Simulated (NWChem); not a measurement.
C4H9O, doublet; SMILES C(CCC)[O]

```xyz
14

C     -0.1913    -2.3405     0.1672
C     -0.3588    -0.9145    -0.3317
C      0.6985     0.0452     0.1959
C      0.4471     1.4906    -0.2150
O     -0.7361     2.0179     0.1701
H      0.7836    -2.7605    -0.1297
H     -0.2477    -2.3881     1.2667
H     -0.9733    -3.0033    -0.2334
H     -1.3488    -0.5244    -0.0414
H     -0.3412    -0.9018    -1.4367
H      0.7255    -0.0008     1.2991
H      1.7038    -0.2548    -0.1498
H      1.2804     2.1639     0.0944
H      0.4618     1.5863    -1.3305
```
Atoms are numbered in this order, from 1.

Computed with NWChem. Pople sets run with spherical d functions. Spin-unrestricted. The geometry was optimised at PBE0/def2-SVP, spin-unrestricted. Not confirmed as a minimum by frequencies. No stability test was run on the SCF state. Solvent water, SMD (1 M gas to 1 M solution), gas-phase geometry. Reactions with the solvent are ignored.

### Question
Taking M06-2X/6-311++G** as the yardstick, which of these has the fewest basis functions while keeping “dipole in solution (D)” within 0.1 D of it: M06-2X/STO-3G; M06-2X/6-31G*; M06-2X/3-21G; M06-2X/6-311G**; M06-2X/6-31+G*?

### Answer
M06-2X/6-31+G* (a larger set in the list lies outside the tolerance).
```csv
level,basis functions,dipole in solution (D),relative time (rough)
M06-2X/STO-3G,34,1.44,1
M06-2X/3-21G,63,2.58,1
M06-2X/6-31G*,88,2.59,3
M06-2X/6-31+G*,108,2.95,5
M06-2X/6-311G**,144,2.73,7
M06-2X/6-311++G**,173,2.99,8
```

The yardstick is one finite set, not the basis-set limit.
